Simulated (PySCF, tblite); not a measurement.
# C₃H₂F₂: metal-cation adducts, part 3 of 4

tblite 0.8.0 and PySCF 2.14.0. Atoms count from 0. Earlier steps stand in the parts before.

### Step 19. Relaxing the molecule at PBE0-D3(BJ)/def2-SVP

This step treats C3H2F2K+, `C#CC(F)F.[K+]`.

Job settings and geometry (Å):

```
{"job": {"xc": "PBE0", "basis": "def2-SVP", "d3": "d3bj", "grid": 1, "kind": "geom"}, "charge": 1, "multiplicity": 1}
C      1.815769     0.782171     0.164184
C      0.713295     0.314992     0.120388
C     -0.622226    -0.235486     0.071118
F     -0.729777    -1.361256     0.850366
F     -0.917792    -0.715478    -1.181202
H      2.772966     1.222019     0.210480
H     -1.406380     0.474247     0.369384
K     -0.362548    -2.967370    -0.822463
```

Standard output:

```text
step   0  E = -914.07237360  max force = 0.035112
step   1  E = -914.08416890  max force = 0.005842
step   2  E = -914.08463349  max force = 0.003153
step   3  E = -914.08478927  max force = 0.001338
step   4  E = -914.08481713  max force = 0.000584
step   5  E = -914.08480351  max force = 0.000589
step   6  E = -914.08480310  max force = 0.000408
step   7  E = -914.08480815  max force = 0.000214
step   8  E = -914.08481205  max force = 0.000252
step   9  E = -914.08481610  max force = 0.000330
optimisation converged
```

Wall time 64 s (1 thread of Arm Neoverse N1, shared host).

Step by step:

```
step  energy from step 0 (eV)  largest force component (eV/Å)
   0                   0.0000                          1.8055
   1                  -0.3210                          0.3004
   2                  -0.3336                          0.1621
   3                  -0.3378                          0.0688
   4                  -0.3386                          0.0300
   5                  -0.3382                          0.0303
   6                  -0.3382                          0.0210
   7                  -0.3384                          0.0110
   8                  -0.3385                          0.0130
   9                  -0.3386                          0.0170
```

Distances of close pairs at the start and the end, largest changes first:

```
 bond  before (Å)  after (Å)  change (Å)
C2–K7       2.886      3.315      +0.429
F4–K7       2.347      2.725      +0.378
F3–K7       2.348      2.705      +0.357
C0–H5       1.054      1.078      +0.024
C0–C1       1.198      1.208      +0.010
C1–C2       1.445      1.448      +0.003
C2–H6       1.099      1.100      +0.002
C2–F3       1.373      1.374      +0.001
```

The final coordinates are the input of the step that follows.

```
                         at the end point                value
  point group (found at 0.08 Å tolerance)                   Cs
rotational constants (GHz, main isotopes)  5.389, 1.273, 1.258
```

### Step 20. Harmonic vibrations (C3H2F2K+): PBE0-D3(BJ)/def2-SVP

Job settings and geometry (Å):

```
{"job": {"xc": "PBE0", "basis": "def2-SVP", "d3": "d3bj", "grid": 2, "kind": "hessian"}, "charge": 1, "multiplicity": 1}
C      1.689838     1.031640     0.379076
C      0.670061     0.403630     0.218922
C     -0.586156    -0.296339     0.045578
F     -0.584986    -1.488515     0.728560
F     -0.766230    -0.666010    -1.264317
H      2.597591     1.595867     0.522421
H     -1.464388     0.284154     0.366016
K     -0.291399    -3.349238    -1.212638
```

Standard output:

```text
coarse grid: 9088 points
cycle   1  E = -913.9567489612  dE =  8.116e-01  |g| = 6.971e-01  |ddm| = 3.119e+00
cycle   2  E = -913.8730301199  dE =  8.372e-02  |g| = 9.910e-01  |ddm| = 1.264e+00
cycle   3  E = -914.0415454324  dE = -1.685e-01  |g| = 1.464e-01  |ddm| = 7.401e-01
cycle   4  E = -914.0457365242  dE = -4.191e-03  |g| = 7.106e-02  |ddm| = 1.568e-01
cycle   5  E = -914.0469599237  dE = -1.223e-03  |g| = 1.436e-02  |ddm| = 5.899e-02
cycle   6  E = -914.0470060928  dE = -4.617e-05  |g| = 2.038e-03  |ddm| = 1.448e-02
cycle   7  E = -914.0470071229  dE = -1.030e-06  |g| = 2.647e-04  |ddm| = 2.220e-03
final grid: 80256 points
cycle   8  E = -914.0847077466  dE = -5.602e-05  |g| = 5.530e-03  |ddm| = 1.850e-02
cycle   9  E = -914.0847048696  dE =  2.877e-06  |g| = 7.154e-03  |ddm| = 1.003e-02
cycle  10  E = -914.0847138607  dE = -8.991e-06  |g| = 5.506e-04  |ddm| = 5.188e-03
cycle  11  E = -914.0847139195  dE = -5.886e-08  |g| = 1.293e-04  |ddm| = 7.019e-04
cycle  12  E = -914.0847139230  dE = -3.462e-09  |g| = 3.977e-05  |ddm| = 1.517e-04
cycle  13  E = -914.0847139230  dE = -1.137e-11  |g| = 3.786e-05  |ddm| = 5.563e-05
cycle  14  E = -914.0847139234  dE = -3.711e-10  |g| = 1.378e-06  |ddm| = 2.809e-05
cycle  15  E = -914.0847139234  dE =  2.956e-12  |g| = 1.241e-06  |ddm| = 2.098e-06
converged SCF energy = -914.0847139234

mode    cm-1
  1      36.5
  2      97.8
  3     147.4
  4     185.0
  5     242.3
  6     497.6
  7     548.2
  8     658.0
  9     763.9
 10     780.2
 11     987.3
 12    1050.8
 13    1131.3
 14    1340.4
 15    1389.4
 16    2269.9
 17    3156.2
 18    3462.4
ZPE 112.118  H(298)-E 132.961  G(298)-E 27.840 kJ/mol  S 352.58 J/(mol K)
```

Wall time 3.2 min (1 thread of Arm Neoverse N1, shared host); peak memory 1.5 GiB.

Zero-point energy 112.12 kJ/mol (xTB gave 104.17).

### Step 21. Single point (C₃H₂F₂K+): wB97X-D3(BJ)/def2-TZVP

Geometry: PBE0-D3(BJ)/def2-SVP.

Settings changed since step 20:

```diff
@@ -1,2 +1,2 @@
-{"job": {"xc": "PBE0", "basis": "def2-SVP", "d3": "d3bj", "grid": 2, "kind": "hessian"}, "charge": 1, "multiplicity": 1}
+{"job": {"kind": "sp", "xc": "wB97X", "basis": "def2-TZVP", "d3": "d3bj", "grid": 2}, "charge": 1, "multiplicity": 1}
 C      1.689838     1.031640     0.379076
```

Standard output:

```text
coarse grid: 9088 points
cycle   1  E = -914.9678197728  dE =  9.361e-01  |g| = 8.055e-01  |ddm| = 3.520e+00
cycle   2  E = -914.9725609596  dE = -4.741e-03  |g| = 8.869e-01  |ddm| = 1.198e+00
cycle   3  E = -915.0885723164  dE = -1.160e-01  |g| = 7.844e-02  |ddm| = 5.302e-01
cycle   4  E = -915.0895504713  dE = -9.782e-04  |g| = 4.135e-02  |ddm| = 9.320e-02
cycle   5  E = -915.0899157612  dE = -3.653e-04  |g| = 1.363e-02  |ddm| = 6.067e-02
cycle   6  E = -915.0899554439  dE = -3.968e-05  |g| = 2.441e-03  |ddm| = 1.836e-02
cycle   7  E = -915.0899571902  dE = -1.746e-06  |g| = 3.908e-04  |ddm| = 5.410e-03
final grid: 80256 points
cycle   8  E = -915.0875851039  dE = -1.151e-04  |g| = 5.837e-03  |ddm| = 7.291e-02
cycle   9  E = -915.0875861038  dE = -9.999e-07  |g| = 5.079e-03  |ddm| = 6.848e-03
cycle  10  E = -915.0875892669  dE = -3.163e-06  |g| = 6.715e-04  |ddm| = 3.251e-03
cycle  11  E = -915.0875893307  dE = -6.380e-08  |g| = 2.502e-04  |ddm| = 1.050e-03
cycle  12  E = -915.0875893437  dE = -1.296e-08  |g| = 8.413e-05  |ddm| = 2.932e-04
cycle  13  E = -915.0875893453  dE = -1.696e-09  |g| = 2.127e-05  |ddm| = 1.283e-04
converged SCF energy = -915.0875893453
```

Wall time 16 s (1 thread of Arm Neoverse N1, shared host); peak memory 0.82 GiB.

### Step 22. Geometry optimisation with GFN2-xTB

This step treats C3H2F2K+, `C#CC(F)F.[K+]`.

Job settings and geometry (Å):

```
{"job": {"kind": "relax", "xc": "GFN2-xTB", "basis": "xTB"}, "charge": 1, "multiplicity": 1}
C      1.737600     0.234800     0.021000
C      0.516600     0.077900     0.067800
C     -0.911300    -0.086300     0.182900
F     -1.262300    -0.903300     1.161100
F     -1.426300    -0.586300    -0.958100
H      2.774700     0.381000    -0.041000
H     -1.415500     0.900800     0.357600
K      2.859700    -2.397700    -0.312800
```

Standard output:

```text
step      E/eV     max force
  0    -453.02747    3.769
  1    -452.73861   11.081
  2    -453.12221    0.696
  3    -453.13032    0.379
  4    -453.15037    0.845
  5    -453.16302    0.909
  6    -453.17513    0.456
  7    -453.18193    0.274
  8    -453.18981    0.562
  9    -453.19652    0.545
 10    -453.20417    0.339
 11    -453.21284    0.400
 12    -453.22744    0.935
 13    -453.25513    1.518
 14    -453.29764    1.431
 15    -453.33884    0.778
 16    -453.38115    0.957
 17    -453.39063    1.722
 18    -453.43927    1.128
 19    -453.49313    1.381
 20    -453.51465    0.966
 21    -453.54567    0.609
 22    -453.56539    0.370
 23    -453.57241    0.365
 24    -453.57667    0.146
 25    -453.57789    0.122
 26    -453.57873    0.083
 27    -453.57927    0.075
 28    -453.57994    0.067
 29    -453.58066    0.072
 30    -453.58122    0.062
 31    -453.58156    0.057
 32    -453.58184    0.054
 33    -453.58216    0.061
 34    -453.58240    0.052
 35    -453.58251    0.037
 36    -453.58256    0.033
 37    -453.58259    0.021
 38    -453.58262    0.020
 39    -453.58264    0.027
 40    -453.58266    0.038
 41    -453.58270    0.044
 42    -453.58275    0.043
 43    -453.58279    0.030
 44    -453.58283    0.018
 45    -453.58286    0.017
 46    -453.58289    0.017
 47    -453.58292    0.016
 48    -453.58294    0.012
 49    -453.58295    0.009
```

Hardware: 1 thread of Arm Neoverse N1, shared host.

The steps of the relaxation: (not every step is listed) (the energy doesn't fall at every step)

```
step  energy from step 0 (eV)  largest force (eV/Å)
   0                   0.0000                3.7689
   1                   0.2889               11.0815
   2                  -0.0947                0.6960
   3                  -0.1028                0.3788
   4                  -0.1229                0.8449
   5                  -0.1356                0.9094
   6                  -0.1477                0.4564
   7                  -0.1545                0.2739
   8                  -0.1623                0.5615
  11                  -0.1854                0.4003
  14                  -0.2702                1.4315
  17                  -0.3632                1.7217
  20                  -0.4872                0.9656
  23                  -0.5449                0.3654
  26                  -0.5513                0.0826
  29                  -0.5532                0.0721
  32                  -0.5544                0.0539
  35                  -0.5550                0.0368
  38                  -0.5552                0.0199
  41                  -0.5552                0.0441
  44                  -0.5554                0.0179
  45                  -0.5554                0.0173
  46                  -0.5554                0.0168
  47                  -0.5555                0.0164
  48                  -0.5555                0.0122
  49                  -0.5555                0.0088
```

Distances of close pairs at the start and the end, largest changes first:

```
 bond  before (Å)  after (Å)  change (Å)
H5–K7       2.793      5.043      +2.249
C0–K7       2.881      4.386      +1.505
C2–F3       1.322      1.366      +0.044
C0–C1       1.232      1.199      -0.032
C2–H6       1.122      1.101      -0.021
C2–F4       1.348      1.365      +0.017
C1–C2       1.442      1.453      +0.011
C0–H5       1.049      1.054      +0.005
```

The next job starts from the end point, and lists it.

### Step 23. Harmonic vibrations with GFN2-xTB

Job settings and geometry (Å):

```
{"job": {"kind": "ir", "xc": "GFN2-xTB", "basis": "xTB"}, "charge": 1, "multiplicity": 1}
C      1.782411     0.898905     0.083539
C      0.680711     0.425474     0.112087
C     -0.637285    -0.184584     0.145041
F     -0.703243    -1.126884     1.131481
F     -0.872187    -0.882916    -1.004035
H      2.712502     1.395406     0.068339
H     -1.452733     0.540789     0.291947
K      1.362986    -3.445349    -0.349925
```

Standard output:

```text
mode    cm-1     km/mol
  1      31.1      6.95
  2      73.9      7.24
  3     159.9      0.24
  4     195.2     13.49
  5     205.7     10.15
  6     444.8     17.66
  7     503.0      0.02
  8     582.5      5.05
  9     690.0     41.44
 10     693.6     18.53
 11     923.5     30.62
 12     955.6    228.63
 13    1054.3     99.28
 14    1189.7      1.25
 15    1227.5     29.25
 16    2256.7     49.12
 17    2869.5      3.75
 18    3335.0     54.61
ZPE 104.025  H(298)-E 125.636  G(298)-E 18.505 kJ/mol  S 359.32 J/(mol K)
```

The strongest bands and the atoms that carry them (share of the mass-weighted mode):

```
cm⁻¹  km/mol                               atoms
 690    41.4                    H5 73 %, C0 13 %
 694    18.5                    H5 82 %, C0 14 %
 924    30.6                    C2 52 %, C0 13 %
 956   228.6           C2 64 %, F3 16 %, F4 16 %
1054    99.3  C2 47 %, H6 23 %, F4 12 %, F3 11 %
1228    29.2                    H6 63 %, C2 33 %
2257    49.1                    C1 58 %, C0 32 %
3335    54.6                    H5 85 %, C0 13 %
```

### Step 24. Relaxing the molecule at PBE0-D3(BJ)/def2-SVP

This step treats C₃H₂F₂K+, `C#CC(F)F.[K+]`.

Settings changed since step 23:

```diff
@@ -1,2 +1,2 @@
-{"job": {"kind": "ir", "xc": "GFN2-xTB", "basis": "xTB"}, "charge": 1, "multiplicity": 1}
+{"job": {"xc": "PBE0", "basis": "def2-SVP", "d3": "d3bj", "grid": 1, "kind": "geom"}, "charge": 1, "multiplicity": 1}
 C      1.782411     0.898905     0.083539
```

Standard output:

```text
step   0  E = -914.07637606  max force = 0.017976
step   1  E = -914.07787770  max force = 0.003570
step   2  E = -914.07898351  max force = 0.004672
step   3  E = -914.08100447  max force = 0.007291
step   4  E = -914.03034632  max force = 0.117196
step   5  E = -914.07926167  max force = 0.011043
step   6  E = -914.08176887  max force = 0.005278
step   7  E = -914.08190429  max force = 0.003497
step   8  E = -914.08236380  max force = 0.002477
step   9  E = -914.08245426  max force = 0.005645
step  10  E = -914.08283104  max force = 0.003211
step  11  E = -914.08300716  max force = 0.001569
step  12  E = -914.08309309  max force = 0.001676
step  13  E = -914.08329226  max force = 0.002214
step  14  E = -914.08330216  max force = 0.008712
step  15  E = -914.08409549  max force = 0.002612
step  16  E = -914.08433959  max force = 0.001880
step  17  E = -914.08462206  max force = 0.002357
step  18  E = -914.08485726  max force = 0.001502
step  19  E = -914.08490395  max force = 0.000838
step  20  E = -914.08492375  max force = 0.000259
step  21  E = -914.08491556  max force = 0.000197
step  22  E = -914.08491890  max force = 0.000164
step  23  E = -914.08490767  max force = 0.000228
step  24  E = -914.08491575  max force = 0.000158
step  25  E = -914.08491864  max force = 0.000130
optimisation converged
```

It took 2.7 min on 1 thread of Arm Neoverse N1, shared host.

The steps of the relaxation: (the energy doesn't fall at every step)

```
step  energy from step 0 (eV)  largest force component (eV/Å)
   0                   0.0000                          0.9244
   1                  -0.0409                          0.1836
   2                  -0.0710                          0.2402
   3                  -0.1259                          0.3749
   4                   1.2525                          6.0265
   5                  -0.0785                          0.5679
   6                  -0.1467                          0.2714
   7                  -0.1504                          0.1798
   8                  -0.1629                          0.1274
   9                  -0.1654                          0.2903
  10                  -0.1756                          0.1651
  11                  -0.1804                          0.0807
  12                  -0.1828                          0.0862
  13                  -0.1882                          0.1138
  14                  -0.1885                          0.4480
  15                  -0.2101                          0.1343
  16                  -0.2167                          0.0967
  17                  -0.2244                          0.1212
  18                  -0.2308                          0.0772
  19                  -0.2321                          0.0431
  20                  -0.2326                          0.0133
  21                  -0.2324                          0.0101
  22                  -0.2325                          0.0084
  23                  -0.2322                          0.0117
  24                  -0.2324                          0.0081
  25                  -0.2325                          0.0067
```

Distances of close pairs at the start and the end, largest changes first:

```
 bond  before (Å)  after (Å)  change (Å)
F4–K7       3.463      2.721      -0.742
F3–K7       3.441      2.713      -0.728
C2–K7       3.857      3.332      -0.526
C0–H5       1.054      1.078      +0.024
C2–F3       1.366      1.375      +0.009
C2–F4       1.365      1.374      +0.009
C0–C1       1.199      1.208      +0.009
C1–C2       1.453      1.447      -0.005
```

The next job starts from the end point, and lists it.

```
                         at the end point                value
  point group (found at 0.08 Å tolerance)                   Cs
rotational constants (GHz, main isotopes)  5.898, 1.226, 1.216
```

### Step 25. Harmonic vibrations (C3H2F2K+): PBE0-D3(BJ)/def2-SVP

Job settings and geometry (Å):

```
{"job": {"xc": "PBE0", "basis": "def2-SVP", "d3": "d3bj", "grid": 2, "kind": "hessian"}, "charge": 1, "multiplicity": 1}
C      1.776442     1.236426    -0.200554
C      0.828934     0.510428    -0.014136
C     -0.338202    -0.315774     0.208650
F     -0.133832    -1.194352     1.246387
F     -0.578614    -1.129515    -0.871658
H      2.620726     1.886868    -0.364605
H     -1.254155     0.257814     0.417951
K     -0.048100    -3.631281     0.056515
```

Standard output:

```text
coarse grid: 9088 points
cycle   1  E = -913.9577357316  dE =  8.085e-01  |g| = 6.978e-01  |ddm| = 3.117e+00
cycle   2  E = -913.8732512527  dE =  8.448e-02  |g| = 9.929e-01  |ddm| = 1.263e+00
cycle   3  E = -914.0426468963  dE = -1.694e-01  |g| = 1.480e-01  |ddm| = 7.420e-01
cycle   4  E = -914.0469647694  dE = -4.318e-03  |g| = 7.101e-02  |ddm| = 1.579e-01
cycle   5  E = -914.0481861703  dE = -1.221e-03  |g| = 1.435e-02  |ddm| = 5.893e-02
cycle   6  E = -914.0482322678  dE = -4.610e-05  |g| = 2.022e-03  |ddm| = 1.444e-02
cycle   7  E = -914.0482332787  dE = -1.011e-06  |g| = 2.719e-04  |ddm| = 2.210e-03
final grid: 80256 points
cycle   8  E = -914.0846391239  dE = -7.830e-05  |g| = 5.438e-03  |ddm| = 2.082e-02
cycle   9  E = -914.0846366598  dE =  2.464e-06  |g| = 6.941e-03  |ddm| = 9.882e-03
cycle  10  E = -914.0846451769  dE = -8.517e-06  |g| = 6.062e-04  |ddm| = 5.065e-03
cycle  11  E = -914.0846452448  dE = -6.793e-08  |g| = 1.584e-04  |ddm| = 7.760e-04
cycle  12  E = -914.0846452487  dE = -3.868e-09  |g| = 8.850e-05  |ddm| = 1.907e-04
cycle  13  E = -914.0846452503  dE = -1.582e-09  |g| = 3.504e-05  |ddm| = 8.781e-05
cycle  14  E = -914.0846452506  dE = -2.915e-10  |g| = 1.058e-05  |ddm| = 3.055e-05
cycle  15  E = -914.0846452506  dE = -1.796e-11  |g| = 1.026e-06  |ddm| = 8.082e-06
converged SCF energy = -914.0846452506

mode    cm-1
  1      39.5
  2      94.7
  3     144.9
  4     185.9
  5     242.1
  6     498.0
  7     547.3
  8     657.0
  9     763.3
 10     781.1
 11     987.2
 12    1047.7
 13    1130.9
 14    1340.8
 15    1392.2
 16    2271.4
 17    3151.6
 18    3463.0
ZPE 112.081  H(298)-E 132.934  G(298)-E 27.862 kJ/mol  S 352.41 J/(mol K)
```

Wall time 3.3 min (1 thread of Arm Neoverse N1, shared host); peak memory 1.5 GiB.

Zero-point energy 112.08 kJ/mol (xTB gave 104.03).

### Step 26. Single point (C3H2F2K+): wB97X-D3(BJ)/def2-TZVP

Geometry: PBE0-D3(BJ)/def2-SVP.

Settings changed since step 25:

```diff
@@ -1,2 +1,2 @@
-{"job": {"xc": "PBE0", "basis": "def2-SVP", "d3": "d3bj", "grid": 2, "kind": "hessian"}, "charge": 1, "multiplicity": 1}
+{"job": {"kind": "sp", "xc": "wB97X", "basis": "def2-TZVP", "d3": "d3bj", "grid": 2}, "charge": 1, "multiplicity": 1}
 C      1.776442     1.236426    -0.200554
```

Standard output:

```text
coarse grid: 9088 points
cycle   1  E = -914.9686228678  dE =  9.323e-01  |g| = 8.058e-01  |ddm| = 3.470e+00
cycle   2  E = -914.9731262624  dE = -4.503e-03  |g| = 8.878e-01  |ddm| = 1.164e+00
cycle   3  E = -915.0894815353  dE = -1.164e-01  |g| = 7.856e-02  |ddm| = 5.212e-01
cycle   4  E = -915.0904631888  dE = -9.817e-04  |g| = 4.151e-02  |ddm| = 9.214e-02
cycle   5  E = -915.0908311966  dE = -3.680e-04  |g| = 1.361e-02  |ddm| = 6.080e-02
cycle   6  E = -915.0908706962  dE = -3.950e-05  |g| = 2.441e-03  |ddm| = 1.812e-02
cycle   7  E = -915.0908724472  dE = -1.751e-06  |g| = 3.887e-04  |ddm| = 5.428e-03
final grid: 80256 points
cycle   8  E = -915.0876177595  dE = -1.424e-04  |g| = 6.159e-03  |ddm| = 7.002e-02
cycle   9  E = -915.0876191089  dE = -1.349e-06  |g| = 5.301e-03  |ddm| = 7.683e-03
cycle  10  E = -915.0876225541  dE = -3.445e-06  |g| = 7.428e-04  |ddm| = 3.418e-03
cycle  11  E = -915.0876226367  dE = -8.258e-08  |g| = 2.669e-04  |ddm| = 8.998e-04
cycle  12  E = -915.0876226516  dE = -1.490e-08  |g| = 9.226e-05  |ddm| = 3.706e-04
cycle  13  E = -915.0876226537  dE = -2.135e-09  |g| = 2.795e-05  |ddm| = 1.108e-04
converged SCF energy = -915.0876226537
```

It took 16 s on 1 thread of Arm Neoverse N1, shared host; peak memory 0.82 GiB.

(Continued in part 4 of 4.)
